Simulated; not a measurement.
# MgSnO4: what a guessed cell relaxes into

Aim: relax a trial structure of MgSnO4 and see where it ends.

Computed with an electronic-structure code (DFT PBE, scalar-relativistic, plane waves, PAW, unless a step's input says otherwise).

## (1) Starting point

It takes space group F-43m (No. 216, cubic). Conventional cell: a = 6.811 Å, b = 6.811 Å, c = 6.811 Å, α = 90.00°, β = 90.00°, γ = 90.00°. Mg (site symmetry -43m) is surrounded by 4 O at 1.89 Å. Sn (site symmetry -43m) has 12 O at 2.92 Å and 4 Mg at 2.95 Å as nearest neighbours. Around O (site symmetry 3m) lie 3 O at 1.73 Å and 1 Mg at 1.89 Å.

Coordinates:

```xyz
6
Lattice="0.0000 3.4055 3.4055 3.4055 0.0000 3.4055 3.4055 3.4055 0.0000" Properties=species:S:1:pos:R:3 pbc="T T T"
Mg    1.7027    1.7027    1.7027
Sn    0.0000    0.0000    0.0000
O     2.7939    2.7939    2.7939
O     4.0171    4.0171    2.7939
O     4.0171    2.7939    4.0171
O     2.7939    4.0171    4.0171
```

The cell is invented: random cell by space group and Wyckoff sites (F-43m, No. 216). Lengths come from tabulated atomic sizes and are only a guess.

## (2) The guess as it stands, on a coarse mesh

input.yaml

```yaml
crystal:
  lattice:
    - [0.0, 3.40549707, 3.40549707]
    - [3.40549707, 0.0, 3.40549707]
    - [3.40549707, 3.40549707, 0.0]
  atoms:
    - { symbol: Mg, position: [0.25, 0.25, 0.25] }
    - { symbol: Sn, position: [0.0, 0.0, 0.0] }
    - { symbol: O, position: [0.41020831, 0.41020831, 0.41020831] }
    - { symbol: O, position: [0.41020831, 0.41020831, 0.76937507] }
    - { symbol: O, position: [0.41020831, 0.76937507, 0.41020831] }
    - { symbol: O, position: [0.76937507, 0.41020831, 0.41020831] }
basis:
  ecutwfc: 420
kpoints:
  mp_grid: { grid: [4, 4, 4] }
hamiltonian:
  xc: pbe
scf:
  occupations: { method: gaussian, width: 0.1 }
  lower_state_search: "off"
output:
  forces: true
  stress: true
  eigenvalues: true
```

Command:

```sh
dft run input.yaml --threads 1 --pin off --max-ram 2560MiB --backend cpu --events-out ev --progress --plain --runs-dir out
```

Output, cut to the lines that bear on the results:

```text
[...]
SCF converged after 7 iterations
Free energy (F): -10201.563343 eV
[...]
E sigma→0 (E₀):  -10201.543198 eV
Entropy (-TS):   -0.040290 eV (-6.715 meV/atom)
Fermi energy:    7.650322 eV
[...]
--- Forces (eV/Å), atoms counted from 1 ---
  atom   1  Mg     0.00000000    -0.00000000     0.00000000
  atom   2  Sn    -0.00000000     0.00000000     0.00000000
  atom   3  O     -4.57196560    -4.57196560    -4.57196560
  atom   4  O      4.57196560     4.57196560    -4.57196560
  atom   5  O      4.57196560    -4.57196560     4.57196560
  atom   6  O     -4.57196560     4.57196560     4.57196560
[...]
--- Stress (GPa, compression-positive) ---
       29.724003      -0.000000       0.000000
        0.000000      29.724003      -0.000000
        0.000000      -0.000000      29.724003
  P = ⅓ Tr σ = 29.7240 GPa (297.240 kbar)
--- Band table (eV; the first three rows and the last of 8) ---
[...]
```

It took 6.4 s on 1 thread of Intel Xeon at 2.50GHz (Skylake/Cascade Lake), shared host; peak memory 0.34 GiB.

From the probe: pressure 29.7 GPa, largest force 7.92 eV/Å, gap on this mesh none (metal). A cheap, loose relaxation comes first.

## (3) Rough relaxation on the coarse mesh

Edit input.yaml of step 2 so:

```diff
@@ -25 +25,6 @@
   eigenvalues: true
+relax:
+  adjacent_minimum: "off"
+  f_tol: 0.04
+  max_steps: 70
+  cell: { stress_tol: 0.4 }
```

Command:

```sh
dft run input.yaml --threads 1 --pin off --max-ram 2560MiB --backend cpu --events-out ev --progress --plain --runs-dir out
```

Output:

```text
Warning: RAYON_NUM_THREADS=1 ignored (pool sized by the plan → 1); use --threads N
Engine: dft, x86_64-unknown-linux-gnu
Pseudopotentials: kind: paw
Pseudopotential: Mg, paw, valence charge 10, recommended cutoff 420 eV (normal), Mg.paw
Pseudopotential: Sn, paw, valence charge 14, recommended cutoff 420 eV (normal), Sn.paw
Pseudopotential: O, paw, valence charge 6, recommended cutoff 420 eV (normal), O.paw
Functional definition: PBE
  parameter kappa = 0.804
  parameter beta = 0.06672455060314922
  exchange = pbe_x(kappa = kappa, mu = beta*pi^2/3)
  correlation = pbe_c(beta = beta)
Crystal: 6 atoms, lattice volume = 78.990 Å³
Basis set: ecut = 420 eV, 1471 PW (Γ), exchange–correlation on 72×72×72 points (8 copies of the dense FFT grid, shifted against one another)
Bands: 30, of which v1, the nominal top of the filled ones, is band 24 counted from 1 (23 counted from 0)
Symmetry: 24 space group operations
Space group: F-43m (ITA 216), of the structure as read, at distance tolerance 4.3e-5 Å
k-points: 8 of 64 (time reversal used)
Non-local potential: Mg, projectors of the file, l = 0: 3, l = 1: 2, l = 2: 1
Non-local potential: Sn, projectors of the file, l = 0: 2, l = 1: 2, l = 2: 2, l = 3: 2
Non-local potential: O, projectors of the file, l = 0: 2, l = 1: 2, l = 2: 1
PAW form: soft (Blöchl's): semilocal exchange-correlation on the pseudo side does not see the compensation charge
PAW one-centre angular grid: Mg, 110 points (default); XC on 64 Gauss nodes
PAW one-centre angular grid: Sn, 590 points (default); XC on 64 Gauss nodes
PAW one-centre angular grid: O, 110 points (default); XC on 64 Gauss nodes
Initial density: superposition of atomic densities (neutral atoms: chi_scale 0, normalization atom), corrected by the library's trained network
Initial wavefunctions: pseudopotential atomic-orbital guess
Functional: x = pbe(κ = 0.804, μ = 0.2195149727645171), c = pbe(β = 0.06672455060314922)
SCF iter   1: F=—  HF=-10201.578326 eV  |F-HF|=—  |Δ(HF+E_count)|=         —  Δρ=1.42e-2  dr2=5.52e-2  ethr=1.77e-3  ⟨swp⟩=6.0  Hψ=1082  notcnv=0
preconditioner: auto → LDOS  [insulator: Δε(μ)=0.102 eV  Ē_g=14.171 eV  σ=0.100 eV  W_gap=0.51  n_scr=14 (ndim 8)  ℏωp=26.4 eV  f_vac=0.099  D(μ)=8.52/eV (n_scr^D=112)  ε∞_Penn≈4.5  β→1.0]
SCF iter   2: F=—  HF=-10201.569529 eV  |F-HF|=—  |Δ(HF+E_count)|=   8.80e-3  Δρ=9.51e-3  dr2=2.56e-2  ethr=1.15e-4  ⟨swp⟩=2.0  Hψ=510  notcnv=0  defer=2
SCF iter   3: F=—  HF=-10201.563423 eV  |F-HF|=—  |Δ(HF+E_count)|=   6.11e-3  Δρ=1.03e-3  dr2=1.39e-3  ethr=5.32e-5  ⟨swp⟩=2.0  Hψ=427  notcnv=0  defer=2
SCF iter   4: F=—  HF=-10201.563340 eV  |F-HF|=—  |Δ(HF+E_count)|=   8.28e-5  Δρ=5.32e-4  dr2=3.72e-4  ethr=2.90e-6  ⟨swp⟩=2.0  Hψ=307  notcnv=0  defer=2
SCF iter   5: F=—  HF=-10201.563281 eV  |F-HF|=—  |Δ(HF+E_count)|=   5.91e-5  Δρ=1.87e-4  dr2=2.20e-5  ethr=7.74e-7  ⟨swp⟩=2.1  Hψ=274  notcnv=0  defer=2
SCF iter   6: F=—  HF=-10201.563343 eV  |F-HF|=—  |Δ(HF+E_count)|=   6.19e-5  Δρ=4.52e-5  dr2=8.17e-7  ethr=4.58e-8  ⟨swp⟩=2.0  Hψ=410  notcnv=0  defer=2
SCF iter   7: F=-10201.563343 eV  HF=-10201.563343 eV  |F-HF|=1.13e-8  |Δ(HF+E_count)|=   1.80e-7  Δρ=8.56e-6  dr2=4.46e-8  ethr=2.08e-10  ⟨swp⟩=7.0  Hψ=1033  notcnv=0
SCF 1 converged in 7 iterations: F = -10201.563343 eV  dr2 = 4.46e-8
relax step   1: F+E_penalty+E_count = -10201.56334283 eV  Δ(F+E_penalty+E_count) = +0.000e0 eV  max|allowed force component| = 4.572e0 eV/Å  Δτ_max = 0.0000 Å  P = +29.724 GPa  Ω = 78.990 Å³  (7 SCF iters, dr2 threshold 1.00e-7 eV, accepted)
Crystal: 6 atoms, lattice volume = 88.589 Å³
Basis set: ecut = 420 eV, 1759 PW (Γ), exchange–correlation on 72×72×72 points (8 copies of the dense FFT grid, shifted against one another)
Initial density: handed on by an earlier stage of this run
Initial wavefunctions: those handed on with the density
iter 1 solved again at ethr=2.53e-3 eV; its pass at ethr=3.10e-3 eV (dr2=1.21e0 eV) is discarded
SCF iter   1: F=—  HF=-10204.280811 eV  |F-HF|=—  |Δ(HF+E_count)|=         —  Δρ=3.06e-2  dr2=1.21e0  ethr=2.53e-3  ⟨swp⟩=1.0  Hψ=1199  notcnv=0
preconditioner: auto → LDOS  [insulator: Δε(μ)=0.193 eV  Ē_g=13.440 eV  σ=0.100 eV  W_gap=0.56  n_scr=14 (ndim 8)  ℏωp=25.0 eV  f_vac=0.122  D(μ)=12.12/eV (n_scr^D=168)  ε∞_Penn≈4.4  β→1.0]
SCF iter   2: F=—  HF=-10204.073997 eV  |F-HF|=—  |Δ(HF+E_count)|=   2.07e-1  Δρ=3.41e-2  dr2=5.59e-1  ethr=2.52e-3  ⟨swp⟩=2.0  Hψ=408  notcnv=0
SCF iter   3: F=—  HF=-10203.982385 eV  |F-HF|=—  |Δ(HF+E_count)|=   9.16e-2  Δρ=1.22e-2  dr2=1.36e-1  ethr=1.16e-3  ⟨swp⟩=2.0  Hψ=421  notcnv=0
SCF iter   4: F=—  HF=-10203.961415 eV  |F-HF|=—  |Δ(HF+E_count)|=   2.10e-2  Δρ=4.41e-3  dr2=2.68e-2  ethr=2.83e-4  ⟨swp⟩=2.0  Hψ=265  notcnv=0
SCF iter   5: F=—  HF=-10203.957066 eV  |F-HF|=—  |Δ(HF+E_count)|=   4.35e-3  Δρ=1.38e-3  dr2=1.55e-3  ethr=5.59e-5  ⟨swp⟩=2.5  Hψ=329  notcnv=0
SCF iter   6: F=—  HF=-10203.956967 eV  |F-HF|=—  |Δ(HF+E_count)|=   9.97e-5  Δρ=5.30e-4  dr2=2.91e-4  ethr=3.22e-6  ⟨swp⟩=2.2  Hψ=432  notcnv=0
SCF iter   7: F=—  HF=-10203.956816 eV  |F-HF|=—  |Δ(HF+E_count)|=   1.51e-4  Δρ=1.91e-4  dr2=3.19e-5  ethr=6.07e-7  ⟨swp⟩=2.0  Hψ=426  notcnv=0
SCF iter   8: F=—  HF=-10203.956815 eV  |F-HF|=—  |Δ(HF+E_count)|=   1.52e-6  Δρ=4.71e-5  dr2=1.23e-6  ethr=6.65e-8  ⟨swp⟩=2.0  Hψ=325  notcnv=0
SCF iter   9: F=-10203.956815 eV  HF=-10203.956815 eV  |F-HF|=8.26e-9  |Δ(HF+E_count)|=   1.83e-8  Δρ=5.71e-6  dr2=2.10e-8  ethr=1.25e-9  ⟨swp⟩=6.5  Hψ=991  notcnv=0
SCF 2 converged in 9 iterations: F = -10203.956815 eV  dr2 = 2.10e-8
relax step   2: F+E_penalty+E_count = -10203.95681452 eV  Δ(F+E_penalty+E_count) = -2.393e0 eV  max|allowed force component| = 2.242e0 eV/Å  Δτ_max = 0.0553 Å  P = +10.330 GPa  Ω = 88.589 Å³  energy of the carried Pulay correction = -3.439e-2 eV  (9 SCF iters, dr2 threshold 6.00e-7 eV, accepted)
Crystal: 6 atoms, lattice volume = 95.067 Å³
Basis set: ecut = 420 eV, 1837 PW (Γ), exchange–correlation on 72×72×72 points (8 copies of the dense FFT grid, shifted against one another)
iter 1 solved again at ethr=9.96e-4 eV; its pass at ethr=3.10e-3 eV (dr2=4.78e-1 eV) is discarded
SCF iter   1: F=—  HF=-10204.924593 eV  |F-HF|=—  |Δ(HF+E_count)|=         —  Δρ=2.14e-2  dr2=4.78e-1  ethr=9.96e-4  ⟨swp⟩=1.0  Hψ=1182  notcnv=0
preconditioner: auto → LDOS  [metal: Δε(μ)=0.122 eV  Ē_g=13.089 eV  σ=0.100 eV  W_gap=0.46  n_scr=14 (ndim 8)  ℏωp=24.1 eV  f_vac=0.139  D(μ)=13.20/eV (n_scr^D=180)  β→1.0]
SCF iter   2: F=—  HF=-10204.842929 eV  |F-HF|=—  |Δ(HF+E_count)|=   8.17e-2  Δρ=2.55e-2  dr2=2.30e-1  ethr=9.95e-4  ⟨swp⟩=2.0  Hψ=408  notcnv=0
SCF iter   3: F=—  HF=-10204.804754 eV  |F-HF|=—  |Δ(HF+E_count)|=   3.82e-2  Δρ=6.88e-3  dr2=3.80e-2  ethr=4.78e-4  ⟨swp⟩=2.1  Hψ=425  notcnv=0
SCF iter   4: F=—  HF=-10204.797909 eV  |F-HF|=—  |Δ(HF+E_count)|=   6.85e-3  Δρ=2.10e-3  dr2=5.08e-3  ethr=7.91e-5  ⟨swp⟩=1.0  Hψ=248  notcnv=0
SCF iter   5: F=—  HF=-10204.797341 eV  |F-HF|=—  |Δ(HF+E_count)|=   5.68e-4  Δρ=7.81e-4  dr2=5.71e-4  ethr=1.06e-5  ⟨swp⟩=2.4  Hψ=358  notcnv=0
SCF iter   6: F=—  HF=-10204.797234 eV  |F-HF|=—  |Δ(HF+E_count)|=   1.07e-4  Δρ=3.54e-4  dr2=1.29e-4  ethr=1.19e-6  ⟨swp⟩=2.4  Hψ=419  notcnv=0
SCF iter   7: F=—  HF=-10204.797189 eV  |F-HF|=—  |Δ(HF+E_count)|=   4.44e-5  Δρ=8.48e-5  dr2=6.26e-6  ethr=2.68e-7  ⟨swp⟩=2.0  Hψ=428  notcnv=0
SCF iter   8: F=-10204.797190 eV  HF=-10204.797190 eV  |F-HF|=9.80e-8  |Δ(HF+E_count)|=   4.43e-7  Δρ=1.58e-5  dr2=1.93e-7  ethr=1.25e-9  ⟨swp⟩=4.1  Hψ=1127  notcnv=0
SCF 3 converged in 8 iterations: F = -10204.797190 eV  dr2 = 1.93e-7
relax step   3: F+E_penalty+E_count = -10204.79718966 eV  Δ(F+E_penalty+E_count) = -8.404e-1 eV  max|allowed force component| = 9.601e-1 eV/Å  Δτ_max = 0.0551 Å  P = +2.120 GPa  Ω = 95.067 Å³  energy of the carried Pulay correction = -5.548e-2 eV  (8 SCF iters, dr2 threshold 6.00e-7 eV, accepted)
[... 13 lines left out ...]
relax step   4: F+E_penalty+E_count = -10205.00462503 eV  Δ(F+E_penalty+E_count) = -2.074e-1 eV  max|allowed force component| = 3.692e-2 eV/Å  Δτ_max = 0.0546 Å  P = +0.906 GPa  Ω = 96.953 Å³  energy of the carried Pulay correction = -6.133e-2 eV  (8 SCF iters, dr2 threshold 6.00e-7 eV, accepted)
[... 11 lines left out ...]
relax step   5: F+E_penalty+E_count = -10205.00438849 eV  Δ(F+E_penalty+E_count) = +2.365e-4 eV  max|allowed force component| = 2.063e-2 eV/Å  Δτ_max = 0.0025 Å  P = -0.128 GPa  Ω = 98.145 Å³  energy of the carried Pulay correction = -6.496e-2 eV  (7 SCF iters, dr2 threshold 6.00e-7 eV, accepted)
[... 11 lines left out ...]
relax step   6: F+E_penalty+E_count = -10205.21435756 eV  Δ(F+E_penalty+E_count) = -2.100e-1 eV  max|allowed force component| = 3.394e-2 eV/Å  Δτ_max = 0.0000 Å  P = +2.682 GPa  Ω = 98.145 Å³  stress off target by 2.68e0 GPa  SCF on the basis re-selected at this cell (its energy is not comparable with the rows above)  (7 SCF iters)
[... 14 lines left out ...]
relax step   7: F+E_penalty+E_count = -10205.23783028 eV  Δ(F+E_penalty+E_count) = -2.347e-2 eV  max|allowed force component| = 5.453e-4 eV/Å  Δτ_max = 0.0077 Å  P = +0.448 GPa  Ω = 101.912 Å³  energy of the carried Pulay correction = -1.340e-2 eV  (8 SCF iters, dr2 threshold 6.00e-7 eV, accepted)
[... 11 lines left out ...]
relax step   8: F+E_penalty+E_count = -10205.23508736 eV  Δ(F+E_penalty+E_count) = +2.743e-3 eV  max|allowed force component| = 1.163e-3 eV/Å  Δτ_max = 0.0013 Å  P = -0.049 GPa  Ω = 102.827 Å³  energy of the carried Pulay correction = -1.727e-2 eV  (7 SCF iters, dr2 threshold 5.02e-7 eV, accepted)
iter 1 solved again at ethr=2.51e-7 eV; its pass at ethr=3.10e-3 eV (dr2=1.20e-4 eV) is discarded
SCF iter   1: F=—  HF=-10205.251280 eV  |F-HF|=—  |Δ(HF+E_count)|=         —  Δρ=4.10e-4  dr2=2.54e-5  ethr=2.51e-7  ⟨swp⟩=3.4  Hψ=1713  notcnv=0
preconditioner: auto → LDOS  [metal: Δε(μ)=0.022 eV  Ē_g=12.763 eV  σ=0.100 eV  W_gap=0.12  n_scr=26 (ndim 8)  ℏωp=23.2 eV  f_vac=0.145  D(μ)=12.83/eV (n_scr^D=168)  β→1.0]
SCF iter   2: F=—  HF=-10205.252399 eV  |F-HF|=—  |Δ(HF+E_count)|=   1.12e-3  Δρ=1.10e-4  dr2=6.20e-6  ethr=5.30e-8  ⟨swp⟩=2.0  Hψ=358  notcnv=0
SCF iter   3: F=—  HF=-10205.252403 eV  |F-HF|=—  |Δ(HF+E_count)|=   4.27e-6  Δρ=3.82e-5  dr2=6.11e-7  ethr=1.29e-8  ⟨swp⟩=2.1  Hψ=357  notcnv=0
SCF iter   4: F=—  HF=-10205.252407 eV  |F-HF|=—  |Δ(HF+E_count)|=   4.11e-6  Δρ=2.23e-5  dr2=2.03e-7  ethr=1.27e-9  ⟨swp⟩=2.2  Hψ=332  notcnv=0
SCF iter   5: F=—  HF=-10205.252407 eV  |F-HF|=—  |Δ(HF+E_count)|=   3.03e-8  Δρ=8.04e-6  dr2=4.14e-8  ethr=4.23e-10  ⟨swp⟩=1.0  Hψ=240  notcnv=0
SCF iter   6: F=—  HF=-10205.252407 eV  |F-HF|=—  |Δ(HF+E_count)|=   2.86e-9  Δρ=2.61e-6  dr2=6.53e-9  ethr=8.62e-11  ⟨swp⟩=2.0  Hψ=357  notcnv=0
SCF iter   7: F=-10205.252407 eV  HF=-10205.252407 eV  |F-HF|=3.91e-10  |Δ(HF+E_count)|=  7.08e-10  Δρ=9.06e-7  dr2=8.49e-10  ethr=8.00e-12  ⟨swp⟩=4.0  Hψ=767  notcnv=0
SCF 9 converged in 7 iterations: F = -10205.252407 eV  dr2 = 8.49e-10
relax step   9: F+E_penalty+E_count = -10205.25240724 eV  Δ(F+E_penalty+E_count) = -1.732e-2 eV  max|allowed force component| = 2.238e-3 eV/Å  Δτ_max = 0.0000 Å  P = +0.013 GPa  Ω = 102.827 Å³  stress off target by 1.30e-2 GPa  SCF on the basis re-selected at this cell (its energy is not comparable with the rows above)  (7 SCF iters)
basis re-selected at this cell: Δ(F+E_penalty+E_count) = -1.732e-2 eV, ΔP = +0.062 GPa vs the last step (what re-selecting the basis moved, of the pressure what is left beyond the Pulay correction that the steps carried, after the strain that the cell walked since its last selection, with what the two solves' SCF thresholds leave and, on support functions, any second-order correction that the steps lacked; it is no measure of the basis error at this ecutwfc). This SCF's stress stands 1.30e-2 GPa from its target on what of the cell is left free (relax.cell.stress_tol is 4.00e-1 GPa) and its largest allowed force component is 2.24e-3 eV/Å (relax.f_tol is 4.00e-2 eV/Å): within both
SCF converged after 7 iterations
Free energy (F): -10205.252407 eV
Harris-Foulkes:  -10205.252407 eV  (|F-HF|=3.91e-10)
Internal energy: -10205.188281 eV  (E = F + TS)
E sigma→0 (E₀):  -10205.220344 eV
Entropy (-TS):   -0.064126 eV (-10.688 meV/atom)
Fermi energy:    3.369492 eV
--- Per-component energies (eV) ---
  E_band       = -613.352550
  E_kinetic    = 938.222292
  E_local      = -4586.601225  (includes V_loc(G=0)·N_el)
  E_nonlocal   = 256.446750
  E_hartree    = 1892.384070
  E_xc         = -699.897400
  E_vxc        = -499.906211  (∫ρ·V_xc dr)
  E_paw        = -5047.953455  (= ΣΔE_a)
  E_vpaw       = -506.291228  (= ΣTr[D̂ρ^β])
  E_aug_tail   = 0.008891  (compensation charges beyond the density's cutoff)
  E_ewald      = -2957.798204
  E_smearing   = -0.064126  (= −TS)
  E_closure    = 0.000000  (closes the sum)
  Σ components = -10205.252407   (vs F -10205.252407, Δ=0.00e0)
--- Forces (eV/Å), atoms counted from 1 ---
  atom   1  Mg     0.00000000    -0.00000000    -0.00000000
  atom   2  Sn    -0.00000000     0.00000000    -0.00000000
  atom   3  O     -0.00223832    -0.00223832    -0.00223832
  atom   4  O      0.00223832     0.00223832    -0.00223832
  atom   5  O      0.00223832    -0.00223832     0.00223832
  atom   6  O     -0.00223832     0.00223832     0.00223832
  max |Σ_I F_I| component: 1.78e-16 eV/Å
--- Stress (GPa, compression-positive) ---
        0.013040       0.000000       0.000000
        0.000000       0.013040       0.000000
        0.000000       0.000000       0.013040
  P = ⅓ Tr σ = 0.0130 GPa (0.130 kbar)
--- Band table (eV; the first three rows and the last of 8) ---
  k-point 0: bands = ["-69.0681", "-35.8445", "-35.8445", "-35.8445", "-18.2346", "-18.2346", "-18.2346", "-18.2163", "-18.2163", "-14.3367", "-12.4295", "-12.4295", "-12.4295", "-2.7716", "-0.8691", "0.1579", "0.1579", "0.1579", "1.2177", "1.2177", "3.6193", "3.6193", "3.6193", "3.6516", "3.6516", "3.6516", "6.1500", "6.1500", "6.1500", "11.2124"]
  k-point 1: bands = ["-69.0681", "-35.8446", "-35.8445", "-35.8445", "-18.2347", "-18.2342", "-18.2342", "-18.2167", "-18.2167", "-14.2354", "-12.5775", "-12.4323", "-12.4323", "-2.6859", "-1.0244", "0.3269", "0.3269", "0.6009", "1.1767", "1.1767", "3.2380", "3.2380", "3.2815", "3.6560", "3.6785", "3.6785", "5.6755", "6.3839", "6.3839", "11.5180"]
  k-point 2: bands = ["-69.0681", "-35.8446", "-35.8445", "-35.8445", "-18.2348", "-18.2338", "-18.2338", "-18.2170", "-18.2170", "-14.1145", "-12.7439", "-12.4350", "-12.4350", "-2.6556", "-0.9672", "0.4499", "0.4499", "0.9087", "1.3047", "1.3047", "2.7348", "2.7348", "2.9162", "3.6607", "3.7147", "3.7147", "5.3400", "6.6149", "6.6149", "11.1731"]
  k-point 7: bands = ["-69.0681", "-35.8446", "-35.8446", "-35.8445", "-18.2350", "-18.2336", "-18.2330", "-18.2186", "-18.2165", "-14.0200", "-12.8360", "-12.4523", "-12.4521", "-2.7869", "-0.5480", "0.3465", "0.5287", "1.1773", "1.2103", "2.0548", "2.1632", "2.3208", "3.0266", "3.1826", "3.3558", "3.4656", "6.2807", "6.4515", "6.5784", "11.4191"]
--- Relaxed structure (7 steps of the walk, 7 accepted, 2 SCFs on fresh bases) ---
  F+E_penalty+E_count = -10205.25240724 eV   max|allowed force component| = 2.238e-3 eV/Å   (the final SCF, on the basis selected at the relaxed cell)
  cell:  # Å, volume = 102.8270 Å³
    - [-1.6586927397751777e-33, 3.7184249416656225, 3.7184249416656225]
    - [3.7184249416656225, -5.682042665053358e-34, 3.7184249416656225]
    - [3.7184249416656225, 3.7184249416656225, 1.6100663833965017e-33]
  atoms:
    - { symbol: Mg, position: [0.24999999999999997, 0.24999999999999997, 0.24999999999999997] }
    - { symbol: Sn, position: [8.675535051988677e-19, -4.642870440666692e-19, 1.300003723386762e-19] }
    - { symbol: O, position: [0.39525052652855147, 0.39525052652855147, 0.39525052652855147] }
    - { symbol: O, position: [0.39525052652855147, 0.39525052652855147, 0.8142484204143452] }
    - { symbol: O, position: [0.39525052652855147, 0.8142484204143452, 0.3952505265285514] }
    - { symbol: O, position: [0.8142484204143452, 0.39525052652855147, 0.3952505265285514] }
```

It took 89 s on 1 thread of Intel Xeon at 2.50GHz (Skylake/Cascade Lake), shared host; peak memory 0.37 GiB.

The steps of the relaxation:

```csv
step,E - E(step 1) (eV/cell),largest force component (eV/Å),pressure (GPa),volume (Å³)
1,0.0000,4.5720,29.72,78.99
2,-2.3935,2.2423,10.33,88.59
3,-3.2338,0.9601,2.12,95.07
4,-3.4413,0.0369,0.91,96.95
5,-3.4410,0.0206,-0.13,98.15
6,-3.6510,0.0339,2.68,98.15
7,-3.6745,0.0005,0.45,101.91
8,-3.6717,0.0012,-0.05,102.83
9,-3.6891,0.0022,0.01,102.83
```

Step 1 is the start. Steps 6, 9 each repeat the geometry before them on a plane-wave basis chosen anew, so the energy can jump there without any move. The walk judges its steps with a correction for the finite basis (Pulay term) that this column leaves out, so accepted steps can climb here and lower ones be refused.

Lengths and angles in the start's conventional setting:

|  | before | after | change |
| --- | --- | --- | --- |
| a (Å) | 6.811 | 7.437 | +9.2 % |
| b (Å) | 6.811 | 7.437 | +9.2 % |
| c (Å) | 6.811 | 7.437 | +9.2 % |
| volume (Å³/atom) | 13.16 | 17.14 | +30.2 % |
| shortest distance (Å) | 1.730 | 1.871 | +8.2 % |
| space group (0.01 Å) | F-43m | F-43m | same |

The run keeps the 24 symmetry operations of the start, so it could not have lowered the symmetry.

(Continued in part 2 of 2.)
